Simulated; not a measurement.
**Sr7La: properties of a relaxed candidate**

Aim: for this structure of Sr7La, compute bands, density of states and charges, tighten the relaxation, compute its phonons and see how the gap depends on the functional.

Program: an electronic-structure code. Level of theory: DFT PBE, scalar-relativistic, plane waves, PAW, unless a step names another level. These are calculated values, not measurements.

## (1) The starting structure

The structure is cubic, space group Fm-3m (No. 225). The conventional cell has a = 11.858 Å, b = 11.858 Å, c = 11.858 Å, α = 90.00°, β = 90.00°, γ = 90.00°. Sr (site symmetry m-3m) has 12 Sr at 4.19 Å as nearest neighbours. Around Sr (site symmetry mmm) lie 10 Sr at 4.19 Å and 2 La at 4.19 Å. La (site symmetry m-3m) is surrounded by 12 Sr at 4.19 Å.

Coordinates:

```
Sr La
1.0
     0.00000    5.92921    5.92921
     5.92921    0.00000    5.92921
     5.92921    5.92921    0.00000
Sr La
7 1
Direct
  0.50000 0.50000 0.50000
  0.50000 0.00000 0.00000
  0.50000 0.00000 0.50000
  0.00000 0.50000 0.50000
  0.00000 0.50000 0.00000
  0.50000 0.50000 0.00000
  0.00000 0.00000 0.50000
  0.00000 0.00000 0.00000
```

The cell was relaxed beforehand at this level, from a generated guess; it is a trial structure. At a tolerance of 0.05 Å it has space group Fm-3m (No. 225); it has 52.11 Å³/atom, an uncorrected energy of +0.09 eV/atom over the elements.

## (2) Electronic structure at the relaxed geometry

Input file input.yaml:

```yaml
crystal:
  lattice:
    - [0.0, 5.9292085, 5.9292085]
    - [5.9292085, 0.0, 5.9292085]
    - [5.9292085, 5.9292085, 0.0]
  atoms:
    - { symbol: Sr, position: [0.5, 0.5, 0.5] }
    - { symbol: Sr, position: [0.5, 0.0, 0.0] }
    - { symbol: Sr, position: [0.5, 0.0, 0.5] }
    - { symbol: Sr, position: [0.0, 0.5, 0.5] }
    - { symbol: Sr, position: [0.0, 0.5, 0.0] }
    - { symbol: Sr, position: [0.5, 0.5, 0.0] }
    - { symbol: Sr, position: [0.0, 0.0, 0.5] }
    - { symbol: La, position: [0.0, 0.0, 0.0] }
basis:
  ecutwfc: 420
kpoints:
  mp_grid: { grid: [6, 6, 6] }
  band_path:
    path:
      - [[0.0, 0.0, 0.0], [0.5, 0.0, 0.5], [0.625, 0.25, 0.625]]
      - [[0.375, 0.375, 0.75], [0.0, 0.0, 0.0], [0.5, 0.5, 0.5], [0.5, 0.25, 0.75], [0.5, 0.0, 0.5]]
    npoints: 14
hamiltonian:
  xc: pbe
scf:
  occupations: { method: gaussian, width: 0.1 }
  n_extra_bands: 20
output:
  forces: true
  stress: true
  eigenvalues: true
  populations: true
  dos: { projected: true, de: 0.02, nscf_kmesh: { grid: [8, 8, 8] } }
  bader: true
```

The run is started by

```console
$ dft run input.yaml --threads 4 --pin off --max-ram 8192MiB --backend cpu --events-out ev --progress --plain --runs-dir out
```

The program printed:

```text
Warning: RAYON_NUM_THREADS=4 ignored (pool sized by the plan → 4); use --threads N
La: projections on atomic orbitals take those of the free atom [Kr 4d10] 4f0 5s2 5p6 5d1 6s2, of charge +0.00 (hamiltonian.pseudopotentials.projection_atoms); the dataset's partial waves leave at most 1.9e-5 of an orbital's norm unspanned inside its sphere
scf.n_extra_bands = 20 over 41 filled bands (N_el = 81.0): the run solves 61 bands
Engine: dft, x86_64-unknown-linux-gnu
Pseudopotentials: kind: paw
Pseudopotential: Sr, paw, valence charge 10, recommended cutoff 420 eV (normal), Sr.paw
Pseudopotential: La, paw, valence charge 11, recommended cutoff 420 eV (normal), La.paw
Functional definition: PBE
  parameter kappa = 0.804
  parameter beta = 0.06672455060314922
  exchange = pbe_x(kappa = kappa, mu = beta*pi^2/3)
  correlation = pbe_c(beta = beta)
Crystal: 8 atoms, lattice volume = 416.889 Å³
Basis set: ecut = 420 eV, 8099 PW (Γ), exchange–correlation on 120×120×120 points (8 copies of the dense FFT grid, shifted against one another)
Bands: 61, of which v1, the nominal top of the filled ones, is band 41 counted from 1 (40 counted from 0)
Symmetry: 48 space group operations
Space group: Fm-3m (ITA 225), of the structure as read, at distance tolerance 7.5e-5 Å
k-points: 16 of 216
Non-local potential: Sr, projectors of the file, l = 0: 3, l = 1: 2, l = 2: 2
Non-local potential: La, projectors of the file, l = 0: 3, l = 1: 2, l = 2: 2, l = 3: 3
PAW form: soft (Blöchl's): semilocal exchange-correlation on the pseudo side does not see the compensation charge
PAW one-centre angular grid: Sr, 110 points (default); XC on 64 Gauss nodes
PAW one-centre angular grid: La, 590 points (default); XC on 64 Gauss nodes
Initial density: superposition of atomic densities (neutral atoms: chi_scale 0, normalization atom), corrected by the library's trained network
Initial wavefunctions: pseudopotential atomic-orbital guess
Functional: x = pbe(κ = 0.804, μ = 0.2195149727645171), c = pbe(β = 0.06672455060314922)
SCF iter   1: F=—  HF=-31058.990634 eV  |F-HF|=—  |Δ(HF+E_count)|=         —  Δρ=2.03e-3  dr2=5.22e-2  ethr=1.77e-3  ⟨swp⟩=11.9  Hψ=5696  notcnv=0
preconditioner: auto → Kerker (q_TF=auto, 2.076 Å⁻¹)  [metal: Δε(μ)=0.012 eV  Ē_g=2.014 eV  σ=0.100 eV  W_gap=0.07  n_scr=58 (ndim 8)  ℏωp=7.5 eV  f_vac=0.000  D(μ)=16.01/eV (n_scr^D=136)]
SCF iter   2: F=—  HF=-31058.990313 eV  |F-HF|=—  |Δ(HF+E_count)|=   3.21e-4  Δρ=1.23e-3  dr2=1.44e-2  ethr=6.45e-5  ⟨swp⟩=2.5  Hψ=1675  notcnv=0  defer=1
SCF iter   3: F=—  HF=-31058.990275 eV  |F-HF|=—  |Δ(HF+E_count)|=   3.79e-5  Δρ=4.69e-4  dr2=3.73e-3  ethr=1.77e-5  ⟨swp⟩=2.0  Hψ=1438  notcnv=0  defer=1
SCF iter   4: F=—  HF=-31058.989943 eV  |F-HF|=—  |Δ(HF+E_count)|=   3.33e-4  Δρ=1.66e-4  dr2=2.67e-4  ethr=4.60e-6  ⟨swp⟩=2.0  Hψ=1199  notcnv=0  defer=1
SCF iter   5: F=—  HF=-31058.989916 eV  |F-HF|=—  |Δ(HF+E_count)|=   2.64e-5  Δρ=5.63e-5  dr2=2.90e-5  ethr=3.30e-7  ⟨swp⟩=2.0  Hψ=1280  notcnv=0  defer=1
SCF iter   6: F=—  HF=-31058.990339 eV  |F-HF|=—  |Δ(HF+E_count)|=   4.23e-4  Δρ=1.13e-5  dr2=1.32e-6  ethr=3.59e-8  ⟨swp⟩=1.9  Hψ=1120  notcnv=0  defer=8
SCF iter   7: F=-31058.990339 eV  HF=-31058.990339 eV  |F-HF|=2.16e-9  |Δ(HF+E_count)|=   1.23e-7  Δρ=2.25e-6  dr2=3.63e-8  ethr=1.23e-10  ⟨swp⟩=11.1  Hψ=6008  notcnv=0
SCF 1 converged in 7 iterations: F = -31058.990339 eV  dr2 = 3.63e-8
NSCF: frozen V_eff on 86 k-points
NSCF: frozen V_eff on 29 k-points
SCF converged after 7 iterations
Free energy (F): -31058.990339 eV
Harris-Foulkes:  -31058.990339 eV  (|F-HF|=2.16e-9)
Internal energy: -31058.909685 eV  (E = F + TS)
E sigma→0 (E₀):  -31058.950012 eV
Entropy (-TS):   -0.080654 eV (-10.082 meV/atom)
Fermi energy:    5.684222 eV
--- Per-component energies (eV) ---
  E_band       = -1014.710797
  E_kinetic    = 1882.080254
  E_local      = -5740.705994  (includes V_loc(G=0)·N_el)
  E_nonlocal   = 1514.206969
  E_hartree    = 1469.283967
  E_xc         = -1337.186709
  E_vxc        = -1261.257168  (∫ρ·V_xc dr)
  E_paw        = -24278.547698  (= ΣΔE_a)
  E_vpaw       = -347.599770  (= ΣTr[D̂ρ^β])
  E_aug_tail   = -0.000009  (compensation charges beyond the density's cutoff)
  E_ewald      = -4568.040465
  E_smearing   = -0.080654  (= −TS)
  E_closure    = 0.000000  (closes the sum)
  Σ components = -31058.990339   (vs F -31058.990339, Δ=0.00e0)
--- Forces (eV/Å), atoms counted from 1 ---
  atom   1  Sr     0.00000000    -0.00000000    -0.00000000
  atom   2  Sr     0.00000000    -0.00000000     0.00000000
  atom   3  Sr     0.00000000    -0.00000000     0.00000000
  atom   4  Sr     0.00000000     0.00000000    -0.00000000
  atom   5  Sr     0.00000000    -0.00000000     0.00000000
  atom   6  Sr     0.00000000    -0.00000000    -0.00000000
  atom   7  Sr     0.00000000    -0.00000000    -0.00000000
  atom   8  La    -0.00000000     0.00000000    -0.00000000
  max |Σ_I F_I| component: 1.67e-28 eV/Å
--- Stress (GPa, compression-positive) ---
        0.006570       0.000000      -0.000000
       -0.000000       0.006570      -0.000000
       -0.000000       0.000000       0.006570
  P = ⅓ Tr σ = 0.0066 GPa (0.066 kbar)
--- Band table (eV; the first three rows and the last of 16) ---
  k-point 0: bands = ["-30.8740", "-30.7200", "-30.7083", "-30.7083", "-30.7083", "-30.7024", "-30.7024", "-28.1200", "-12.9251", "-12.9251", "-12.9251", "-12.8575", "-12.7853", "-12.7853", "-12.7853", "-12.7374", "-12.7374", "-12.7374", "-12.6927", "-12.6927", "-12.6927", "-12.6511", "-12.6511", "-12.6326", "-12.6326", "-12.6326", "-12.6238", "-12.6238", "-12.6238", "-11.7018", "-11.7018", "-11.7018", "2.0289", "4.4260", "4.4260", "4.4260", "4.6599", "4.8019", "4.8019", "5.0541", "5.7805", "5.7894", "5.7894", "5.7894", "5.9386", "5.9386", "5.9386", "6.4034", "6.4034", "6.4034", "6.4097", "6.4097", "6.4097", "6.4598", "7.0506", "7.0506", "7.0506", "7.3725", "7.3725", "7.6176", "7.6176"]
  k-point 1: bands = ["-30.8739", "-30.7193", "-30.7091", "-30.7079", "-30.7079", "-30.7028", "-30.7028", "-28.1200", "-12.9208", "-12.9208", "-12.9146", "-12.8486", "-12.7860", "-12.7769", "-12.7769", "-12.7416", "-12.7357", "-12.7357", "-12.6962", "-12.6962", "-12.6900", "-12.6563", "-12.6563", "-12.6451", "-12.6345", "-12.6345", "-12.6277", "-12.6277", "-12.6266", "-11.7062", "-11.7029", "-11.7029", "2.1486", "4.2100", "4.5045", "4.5045", "4.6799", "4.8340", "4.8340", "5.0618", "5.7720", "5.7926", "5.7926", "5.8325", "5.9550", "5.9550", "6.1206", "6.3917", "6.3917", "6.3996", "6.3996", "6.4020", "6.4087", "6.4541", "6.9231", "6.9231", "6.9727", "7.3991", "7.3991", "7.4987", "7.6926"]
  k-point 2: bands = ["-30.8738", "-30.7172", "-30.7113", "-30.7068", "-30.7068", "-30.7038", "-30.7038", "-28.1200", "-12.9118", "-12.9118", "-12.8889", "-12.8277", "-12.7956", "-12.7547", "-12.7547", "-12.7431", "-12.7315", "-12.7315", "-12.7048", "-12.7048", "-12.6836", "-12.6765", "-12.6739", "-12.6739", "-12.6403", "-12.6403", "-12.6331", "-12.6309", "-12.6309", "-11.7149", "-11.7050", "-11.7050", "2.4938", "3.6461", "4.6783", "4.6783", "4.8239", "4.9326", "4.9326", "5.0670", "5.7246", "5.7246", "5.8738", "5.9133", "6.0099", "6.0099", "6.3590", "6.3590", "6.3818", "6.3910", "6.3910", "6.3993", "6.4203", "6.4475", "6.7373", "6.7373", "6.7922", "7.2655", "7.2787", "7.2787", "7.4609"]
  k-point 15: bands = ["-30.8737", "-30.7135", "-30.7113", "-30.7083", "-30.7082", "-30.7053", "-30.7031", "-28.1201", "-12.8924", "-12.8872", "-12.8763", "-12.7851", "-12.7741", "-12.7712", "-12.7625", "-12.7370", "-12.7277", "-12.7161", "-12.7041", "-12.7008", "-12.6954", "-12.6919", "-12.6881", "-12.6842", "-12.6667", "-12.6510", "-12.6503", "-12.6477", "-12.6299", "-11.7171", "-11.7125", "-11.7102", "3.4567", "3.4649", "3.8171", "3.8764", "4.9870", "5.0984", "5.4839", "5.5505", "5.8955", "5.9363", "6.0555", "6.1069", "6.1913", "6.2004", "6.3286", "6.3294", "6.3819", "6.3902", "6.4006", "6.4466", "6.4553", "6.4660", "6.5374", "6.6845", "6.6958", "6.7158", "6.9906", "7.1652", "7.3917"]
--- Löwdin populations: 8 sites ---
  site symbol       q [e]
     0     Sr      9.5287
     1     Sr      9.3712
     2     Sr      9.3712
     3     Sr      9.3712
     4     Sr      9.3712
     5     Sr      9.3712
     6     Sr      9.3712
     7     La     12.2258
  spilling = 0.037260 (of n_electrons = 81.000000)
--- Bader charges: 8 sites ---
  site symbol  charge [e]  shift [e]
     0     Sr     -0.0468     0.0000
     1     Sr      0.2514     0.0000
     2     Sr      0.2514     0.0000
     3     Sr      0.2514     0.0000
     4     Sr      0.2514     0.0000
     5     Sr      0.2514     0.0000
     6     Sr      0.2514     0.0000
     7     La     -1.4617     0.0000
  estimated error of the sums over rays = 2.8e-4 e
```

It took 37 s on 4 threads of Intel Xeon Platinum 8488C (Sapphire Rapids), shared host; peak memory 1.6 GiB.

Site by site:

```tsv
atom	Löwdin electrons	Bader charge (e)	Bader volume (Å³)
Sr1	9.53	-0.05	53.8
Sr2	9.37	+0.25	46.4
Sr3	9.37	+0.25	46.4
Sr4	9.37	+0.25	46.4
Sr5	9.37	+0.25	46.4
Sr6	9.37	+0.25	46.4
Sr7	9.37	+0.25	46.4
La8	12.23	-1.46	84.5
```

The Löwdin counts miss 3.02 of the 81 electrons, which the atomic orbitals do not span, so they are no charges.

From bands.tsv, the levels nearest the Fermi level at the path's corners, in eV from the Fermi level:

```tsv
point	band 37	band 38	band 39	band 40	band 41	band 42	band 43	band 44
Γ	-1.02	-0.88	-0.88	-0.63	0.10	0.10	0.10	0.10
X	-1.24	-1.23	-0.24	0.07	0.21	0.21	0.51	0.55
U	-1.14	-0.42	-0.17	-0.06	0.03	0.18	0.33	0.41
K	-1.14	-0.42	-0.17	-0.06	0.03	0.18	0.33	0.41
Γ	-1.02	-0.88	-0.88	-0.63	0.10	0.10	0.10	0.10
L	-0.76	-0.64	-0.64	-0.64	-0.06	-0.06	0.24	0.34
W	-0.40	-0.39	-0.39	-0.21	0.21	0.31	0.34	0.34
X	-1.24	-1.23	-0.24	0.07	0.21	0.21	0.51	0.55
```

Counts of states by energy window (eV from the Fermi level), total and by projection:

| from | to | total | Sr 5s | La 5d | La 4f |
| --- | --- | --- | --- | --- | --- |
| -3 | -2 | 2.52 | 2.14 | 0.05 | 0.00 |
| -2 | -1 | 5.29 | 3.86 | 0.54 | 0.00 |
| -1 | 0 | 8.36 | 3.03 | 2.03 | 0.06 |
| 0 | 1 | 29.24 | 0.82 | 3.61 | 12.95 |

The solved bands begin to run out at 1.4 eV, so nothing above is shown.

Below -3 eV lie 65 or so more states.

## (3) A further run, with the input changed

Input file input.yaml:

```yaml
crystal:
  lattice:
    - [0.0, 5.9292085, 5.9292085]
    - [5.9292085, 0.0, 5.9292085]
    - [5.9292085, 5.9292085, 0.0]
  atoms:
    - { symbol: Sr, position: [0.5, 0.5, 0.5] }
    - { symbol: Sr, position: [0.5, 0.0, 0.0] }
    - { symbol: Sr, position: [0.5, 0.0, 0.5] }
    - { symbol: Sr, position: [0.0, 0.5, 0.5] }
    - { symbol: Sr, position: [0.0, 0.5, 0.0] }
    - { symbol: Sr, position: [0.5, 0.5, 0.0] }
    - { symbol: Sr, position: [0.0, 0.0, 0.5] }
    - { symbol: La, position: [0.0, 0.0, 0.0] }
basis:
  ecutwfc: 420
kpoints:
  mp_grid: { grid: [6, 6, 6] }
hamiltonian:
  xc: pbe
scf:
  occupations: { method: fixed }
  max_iter: 75
output:
  forces: true
  eigenvalues: true
  stress: true
```

The run is started by

```console
$ dft run input.yaml --threads 4 --pin off --max-ram 8192MiB --backend cpu --events-out ev --progress --plain --runs-dir out
```

The program printed:

```text
Error: inconsistent input (scf.occupations.method, magnetization): a σ = 0 step fill (method: fixed, or a smearing width below the step floor) cannot realise an odd electron count (81) without a locked total moment — the per-k integer fill puts the same N_el/2 bands in each spin channel; set magnetization.spin_polarized: true with magnetization.spin_locking.lock_magnetization: hard and an odd magnetization.initial_magnetization (the unpaired electron then fills one channel), or use a smearing method with a finite width, such as fermi_dirac
```

Wall time 0.07 s (4 threads of Intel Xeon Platinum 8488C (Sapphire Rapids), shared host); peak memory 0.09 GiB.

## (4) Diagnosis

Nothing was computed: the input was turned down at the start. It says: «inconsistent input (scf.occupations.method, magnetization): a σ = 0 step fill (method: fixed, or a smearing width below the step floor) cannot realise an odd electron count (81) without a locked total moment ...»

Look at the input: scf.occupations.method is fixed. A step filling can't move electrons between bands or spin channels.

What to do: set scf.occupations.method to gaussian.

(Part 1 of 4 ends here.)
